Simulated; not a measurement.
# BaNd: the cost of one run

Computed with an electronic-structure code (DFT PBE, scalar-relativistic, plane waves, PAW; 4f electrons in the core of a trivalent norm-conserving potential, unless a step's input says otherwise).

### Step 1. The structure to begin with

Symmetry: Pm-3m, No. 221, cubic system. The conventional cell has a = 4.088 Å, b = 4.088 Å, c = 4.088 Å, α = 90.00°, β = 90.00°, γ = 90.00°. Ba (site symmetry m-3m) is surrounded by 8 Nd at 3.54 Å. Nd (site symmetry m-3m) is surrounded by 8 Ba at 3.54 Å.

As a file:

```
CELL_PARAMETERS angstrom
4.08798 0.00000 0.00000
0.00000 4.08798 0.00000
0.00000 0.00000 4.08798
ATOMIC_POSITIONS crystal
Ba 0.00000 0.00000 0.00000
Nd 0.50000 0.50000 0.50000
```

Recipe of the guess: species swapped into a database cell of DyPd (Pm-3m, No. 221), with Ba on the Dy sites and Nd on the Pd sites. Its size is a rough estimate.

### Step 2. A first look at the guess

File input.yaml:

```yaml
crystal:
  lattice:
    - [4.08797551, 0.0, 0.0]
    - [0.0, 4.08797551, 0.0]
    - [0.0, 0.0, 4.08797551]
  atoms:
    - { symbol: Ba, position: [0.0, 0.0, 0.0] }
    - { symbol: Nd, position: [0.5, 0.5, 0.5] }
basis:
  ecutwfc: 660
kpoints:
  mp_grid: { grid: [4, 4, 4] }
hamiltonian:
  xc: pbe
  pseudopotentials:
    kind: paw
    paw: { Nd: "pseudopotentials/pbe/nc/lanthanide_3plus/Nd.nc.paw" }
scf:
  occupations: { method: gaussian, width: 0.1 }
  lower_state_search: "off"
output:
  forces: true
  stress: true
  eigenvalues: true
```

The run is started by

```console
dft run input.yaml --threads 1 --pin off --max-ram 2560MiB --backend cpu --events-out ev --progress --plain --runs-dir out
```

**Question.** How long does this run take on 1 thread of Arm Neoverse V1, shared host, and how much memory does it need?

About 1.5 s, with a peak of 0.3 GiB.
